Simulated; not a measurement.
# A bilayer with SiC on BP: a line through a two-coordinate scan

One line of a two-coordinate grid on a bilayer with SiC on BP (4 atoms in the cell): slide of the upper layer along the long diagonal of the hexagonal surface cell, from C3 above B1 is varied, at distance between the facing planes of atoms = 4.05 Å.

Method: DFT PBE+D3(BJ), scalar-relativistic, plane waves, PAW.

16 further runs of the same task are left out: 16 set aside as unsound or not needed.

### Step 1. The structure to begin with

Symmetry: P3m1, No. 156, trigonal system. Conventional cell: a = 3.149 Å, b = 3.149 Å, c = 17.500 Å, α = 90.00°, β = 90.00°, γ = 120.00°. B (site symmetry 3m) has 3 P at 1.82 Å as nearest neighbours. P (site symmetry 3m) has 3 B at 1.82 Å as nearest neighbours. Around C (site symmetry 3m) lie 3 Si at 1.82 Å. Si (site symmetry 3m) has 3 C at 1.82 Å as nearest neighbours.

Coordinates:

```
B P C Si
1.0
     3.14860    0.00000    0.00000
    -1.57430    2.72677    0.00000
     0.00000    0.00000   17.50000
B P C Si
1 1 1 1
Direct
  0.33333 0.66667 0.25714
  0.66667 0.33333 0.25714
  0.00000 0.00000 0.44971
  0.33333 0.66667 0.44971
```

### Step 2. The scan

Atoms count from 1 in the order of the input.

The upper layer of a bilayer is slid along a line and lifted, both layers rigid.

- slide of the upper layer along the long diagonal of the hexagonal surface cell, from C3 above B1: 9 values from 0.00 to 4.85 Å, periodic
- distance between the facing planes of atoms: 6 values from 2.85 to 4.65 Å

Nothing else is relaxed. Energies count from the two layers apart. Points are written as (first, second).

### Step 3. Point (0.00 Å, 4.05 Å)

File input.yaml:

```yaml
crystal:
  lattice:
    - [3.1485984019, 0.0, 0.0]
    - [-1.574299201, 2.7267662024, 0.0]
    - [0.0, 0.0, 17.5]
  atoms:
    - { symbol: B, position: [0.3333333333, 0.6666666667, 0.2571428571] }
    - { symbol: P, position: [0.6666666667, 0.3333333333, 0.2571428571] }
    - { symbol: C, position: [0.3333333333, 0.6666666667, 0.4885714286] }
    - { symbol: Si, position: [0.6666666667, 0.3333333333, 0.4885714286] }
basis:
  ecutwfc: 420
kpoints:
  mp_grid: { grid: [9, 9, 1] }
hamiltonian:
  xc: pbe
  dispersion: d3bj
scf:
  occupations: { method: gaussian, width: 0.05 }
output:
  forces: true
  eigenvalues: true
efield:
  axis: 3
  dipole_correction: true
  ramp_width: 0.04
```

Command:

```
dft run input.yaml --threads 1 --pin off --max-ram 3072MiB --backend cpu --events-out ev --progress --plain --runs-dir out
```

Standard output, shortened:

```text
Warning: RAYON_NUM_THREADS=1 ignored (pool sized by the plan → 1); use --threads N
[...]
Pseudopotentials: kind: paw
Pseudopotential: B, paw, valence charge 3, recommended cutoff 420 eV (normal), B.paw
Pseudopotential: P, paw, valence charge 5, recommended cutoff 420 eV (normal), P.paw
Pseudopotential: C, paw, valence charge 4, recommended cutoff 420 eV (normal), C.paw
Pseudopotential: Si, paw, valence charge 4, recommended cutoff 420 eV (normal), Si.paw
Functional definition: PBE
[...]
Crystal: 4 atoms, lattice volume = 150.246 Å³
Basis set: ecut = 420 eV, 2903 PW (Γ), exchange–correlation on 48×48×240 points (8 copies of the dense FFT grid, shifted against one another)
Bands: 12, of which v1, the nominal top of the filled ones, is band 8 counted from 1 (7 counted from 0)
Symmetry: 6 space group operations
Space group: P3m1 (ITA 156), of the structure as read, at distance tolerance 5.3e-5 Å
k-points: 12 of 81 (time reversal used)
[...]
SCF iter   1: F=—  HF=-1798.403809 eV  |F-HF|=—  |Δ(HF+E_count)|=         —  Δρ=1.48e-3  dr2=1.30e-2  ethr=1.77e-3  p=0.029 e·Å  D=3.51e-2 V/Å  ΔV_dip=-0.61 eV  dr2_dipole=6.26e-3  V_vac-E_F(+/−)=4.08/4.70 eV  ⟨swp⟩=8.9  Hψ=1309  notcnv=0
[...]
SCF iter   8: F=-1798.400861 eV  HF=-1798.400861 eV  |F-HF|=6.19e-9  |Δ(HF+E_count)|=   9.66e-7  Δρ=4.38e-6  dr2=3.22e-8  ethr=6.25e-10  p=-0.003 e·Å  D=-3.37e-3 V/Å  ΔV_dip=0.06 eV  dr2_dipole=1.27e-9  V_vac-E_F(+/−)=4.66/4.60 eV  ⟨swp⟩=10.0  Hψ=933  notcnv=0
[...]
SCF converged after 8 iterations
Free energy (F): -1798.400861 eV
[...]
E sigma→0 (E₀):  -1798.400861 eV
Fermi energy:    -0.425537 eV
Dipole field:    D = -0.003315 V/Å  (p = -0.002753 e·Å, saw-weighted, corrected)
Work function:   Φ+ = 4.6629 eV   Φ− = 4.6049 eV
Levels:          The Fermi level and band energies are counted from a zero that moves with the ramp; work functions are not
[...]
--- Forces (eV/Å), atoms counted from 1 ---
  atom   1  B      0.00000000    -0.00000000     0.01572179
  atom   2  P      0.00000000    -0.00000000     0.05392919
  atom   3  C      0.00000000    -0.00000000     0.00386550
  atom   4  Si    -0.00000000     0.00000000    -0.07346448
[...]
--- Band table (eV; the first three rows and the last of 12) ---
  k-point 0: bands = ["-14.8714", "-14.3148", "-5.4172", "-4.2990", "-2.4904", "-2.4904", "-2.2251", "-2.2251", "2.1193", "3.3799", "3.9626", "3.9626"]
[...]
```

Wall time 4 s (1 thread of Arm Neoverse V1, shared host); peak memory 0.33 GiB.

Energy on the map's scale: −257 mJ/m².

### Step 4. The run at (0.61 Å, 4.05 Å)

Changes to input.yaml since step 3:

```diff
@@ -8,4 +8,4 @@
     - { symbol: P, position: [0.6666666667, 0.3333333333, 0.2571428571] }
-    - { symbol: C, position: [0.3333333333, 0.6666666667, 0.4885714286] }
-    - { symbol: Si, position: [0.6666666667, 0.3333333333, 0.4885714286] }
+    - { symbol: C, position: [0.4444444444, 0.5555555556, 0.4885714286] }
+    - { symbol: Si, position: [0.7777777778, 0.2222222222, 0.4885714286] }
 basis:
@@ -22,2 +22,6 @@
   eigenvalues: true
+  write_density: true
+  write_potential: true
+  elf: true
+  volumetric_format: npy
 efield:
```

Command:

```
dft run input.yaml --threads 1 --pin off --max-ram 3072MiB --backend cpu --events-out ev --progress --plain --runs-dir out
```

Standard output, shortened:

```text
Warning: RAYON_NUM_THREADS=1 ignored (pool sized by the plan → 1); use --threads N
[...]
[... 6 set-up lines as earlier in the session ...]
[...]
Crystal: 4 atoms, lattice volume = 150.246 Å³
Basis set: ecut = 420 eV, 2903 PW (Γ), exchange–correlation on 48×48×240 points (8 copies of the dense FFT grid, shifted against one another)
Bands: 12, of which v1, the nominal top of the filled ones, is band 8 counted from 1 (7 counted from 0)
Symmetry: 2 space group operations
Space group: Cm (ITA 8), of the structure as read, at distance tolerance 5.3e-5 Å
[...]
SCF converged after 9 iterations
Free energy (F): -1798.400695 eV
[...]
E sigma→0 (E₀):  -1798.400695 eV
Fermi energy:    -0.380329 eV
Dipole field:    D = -0.001748 V/Å  (p = -0.001451 e·Å, saw-weighted, corrected)
Work function:   Φ+ = 4.6044 eV   Φ− = 4.5738 eV
Levels:          The Fermi level and band energies are counted from a zero that moves with the ramp; work functions are not
[...]
--- Forces (eV/Å), atoms counted from 1 ---
  atom   1  B     -0.01441993     0.00832535     0.01504335
  atom   2  P      0.01666962    -0.00962421     0.05432263
  atom   3  C      0.00117141    -0.00067631     0.00292045
  atom   4  Si    -0.00342229     0.00197586    -0.07222276
[...]
--- Band table (eV; the first three rows and the last of 25) ---
  k-point 0: bands = ["-14.8584", "-14.3285", "-5.4074", "-4.3091", "-2.4759", "-2.4757", "-2.2398", "-2.2396", "2.1162", "3.3860", "3.9746", "3.9765"]
[...]
```

It took 7.8 s on 1 thread of Arm Neoverse V1, shared host; peak memory 0.36 GiB.

Axes a, b and c in the maps are those of this run's conventional cell (a, b, c = 5.454, 3.149, 17.500 Å).

Density in a lattice plane of the grid's cell (edges 5.45 and 17.50 Å, at 0.000 of the third edge), which holds B and P and C and Si.

Ten even steps from ' ' (0.00 e/Å³) to '@' (1.74 e/Å³):
```
                
                
                
    ..::....    
  ..::..**--==..
    ::--::::..  
                
                
  ....::==--    
  ..  ==@@%%..  
        ....    
                
                
                
                
                
                
                
                
                
```
Columns run along the first of these edges and rows up along the second, over one cell in 8 and 20 even steps from the bottom left corner. Atoms in the plane (fractional): B at (0.67, 0.74), P at (0.33, 0.74), C at (0.56, 0.51), Si at (0.22, 0.51).

ELF in the same plane.

Values, 12 rows by 6 columns:
```
0.00 0.00 0.01 0.00 0.00 0.00
0.01 0.24 0.62 0.37 0.20 0.09
0.03 0.49 0.01 0.94 0.00 0.50
0.01 0.30 0.68 0.47 0.26 0.14
0.08 0.38 0.45 0.57 0.47 0.03
0.19 0.19 0.75 0.45 0.69 0.09
0.04 0.22 0.26 0.40 0.30 0.02
0.00 0.00 0.00 0.01 0.00 0.00
0.00 0.00 0.00 0.00 0.00 0.00
0.00 0.00 0.00 0.00 0.00 0.00
0.00 0.00 0.00 0.00 0.00 0.00
0.00 0.00 0.00 0.00 0.00 0.00
```
Columns run along the first of these edges and rows up along the second, over one cell in 6 and 12 even steps from the bottom left corner. Atoms in the plane (fractional): B at (0.67, 0.74), P at (0.33, 0.74), C at (0.56, 0.51), Si at (0.22, 0.51).

Both are smooth fields of the valence electrons: close to the nuclei they are not physical.

Outside the cores ELF peaks at 0.95 on the P–B line, 0.9 Å from P; 0.92 on the Si–C line, 0.9 Å from Si.

Energy on the map's scale: −256 mJ/m².

### Step 5. Point (1.21 Å, 4.05 Å)

Changes to input.yaml since step 4:

```diff
@@ -8,4 +8,4 @@
     - { symbol: P, position: [0.6666666667, 0.3333333333, 0.2571428571] }
-    - { symbol: C, position: [0.4444444444, 0.5555555556, 0.4885714286] }
-    - { symbol: Si, position: [0.7777777778, 0.2222222222, 0.4885714286] }
+    - { symbol: C, position: [0.5555555556, 0.4444444444, 0.4885714286] }
+    - { symbol: Si, position: [0.8888888889, 0.1111111111, 0.4885714286] }
 basis:
@@ -22,6 +22,2 @@
   eigenvalues: true
-  write_density: true
-  write_potential: true
-  elf: true
-  volumetric_format: npy
 efield:
```

Command:

```
dft run input.yaml --threads 1 --pin off --max-ram 3072MiB --backend cpu --events-out ev --progress --plain --runs-dir out
```

Standard output, shortened:

```text
[...]
SCF converged after 8 iterations
Free energy (F): -1798.396972 eV
[...]
E sigma→0 (E₀):  -1798.396972 eV
Fermi energy:    -0.319911 eV
Dipole field:    D = 0.001727 V/Å  (p = 0.001434 e·Å, saw-weighted, corrected)
Work function:   Φ+ = 4.5159 eV   Φ− = 4.5461 eV
Levels:          The Fermi level and band energies are counted from a zero that moves with the ramp; work functions are not
[...]
--- Forces (eV/Å), atoms counted from 1 ---
  atom   1  B     -0.01535158     0.00886324     0.01096613
  atom   2  P      0.02268071    -0.01309471     0.04841058
  atom   3  C     -0.00609150     0.00351693     0.00237588
  atom   4  Si    -0.00123832     0.00071494    -0.06167664
[...]
--- Band table (eV; the first three rows and the last of 25) ---
  k-point 0: bands = ["-14.8308", "-14.3580", "-5.3874", "-4.3307", "-2.4454", "-2.4447", "-2.2704", "-2.2702", "2.1082", "3.4013", "4.0010", "4.0036"]
[...]
```

Run time: 7.3 s. Hardware: 1 thread of Arm Neoverse V1, shared host; peak memory 0.35 GiB.

That is −249 mJ/m² from the zero.

### Step 6. Grid point (1.82 Å, 4.05 Å)

Changes to input.yaml since step 5:

```diff
@@ -8,4 +8,4 @@
     - { symbol: P, position: [0.6666666667, 0.3333333333, 0.2571428571] }
-    - { symbol: C, position: [0.5555555556, 0.4444444444, 0.4885714286] }
-    - { symbol: Si, position: [0.8888888889, 0.1111111111, 0.4885714286] }
+    - { symbol: C, position: [0.6666666667, 0.3333333333, 0.4885714286] }
+    - { symbol: Si, position: [1.0, 0.0, 0.4885714286] }
 basis:
```

Command:

```
dft run input.yaml --threads 1 --pin off --max-ram 3072MiB --backend cpu --events-out ev --progress --plain --runs-dir out
```

Standard output, shortened:

```text
Warning: RAYON_NUM_THREADS=1 ignored (pool sized by the plan → 1); use --threads N
[...]
[... 6 set-up lines as earlier in the session ...]
[...]
Crystal: 4 atoms, lattice volume = 150.246 Å³
Basis set: ecut = 420 eV, 2903 PW (Γ), exchange–correlation on 48×48×240 points (8 copies of the dense FFT grid, shifted against one another)
Bands: 12, of which v1, the nominal top of the filled ones, is band 8 counted from 1 (7 counted from 0)
[... 2 set-up lines as earlier in the session ...]
[...]
SCF converged after 8 iterations
Free energy (F): -1798.393554 eV
[...]
E sigma→0 (E₀):  -1798.393554 eV
Fermi energy:    -0.289032 eV
Dipole field:    D = 0.003581 V/Å  (p = 0.002974 e·Å, saw-weighted, corrected)
Work function:   Φ+ = 4.4706 eV   Φ− = 4.5333 eV
Levels:          The Fermi level and band energies are counted from a zero that moves with the ramp; work functions are not
[...]
--- Forces (eV/Å), atoms counted from 1 ---
  atom   1  B      0.00000000    -0.00000000     0.00757967
  atom   2  P      0.00000000    -0.00000000     0.04221331
  atom   3  C      0.00000000    -0.00000000     0.00303609
  atom   4  Si    -0.00000000     0.00000000    -0.05279573
[...]
--- Band table (eV; the first three rows and the last of 12) ---
  k-point 0: bands = ["-14.8164", "-14.3737", "-5.3776", "-4.3418", "-2.4292", "-2.4292", "-2.2862", "-2.2862", "2.1030", "3.4109", "4.0173", "4.0173"]
[...]
```

Wall time 4.3 s (1 thread of Arm Neoverse V1, shared host); peak memory 0.33 GiB.

That is −243 mJ/m² from the zero.

[end of part 1 of 2]
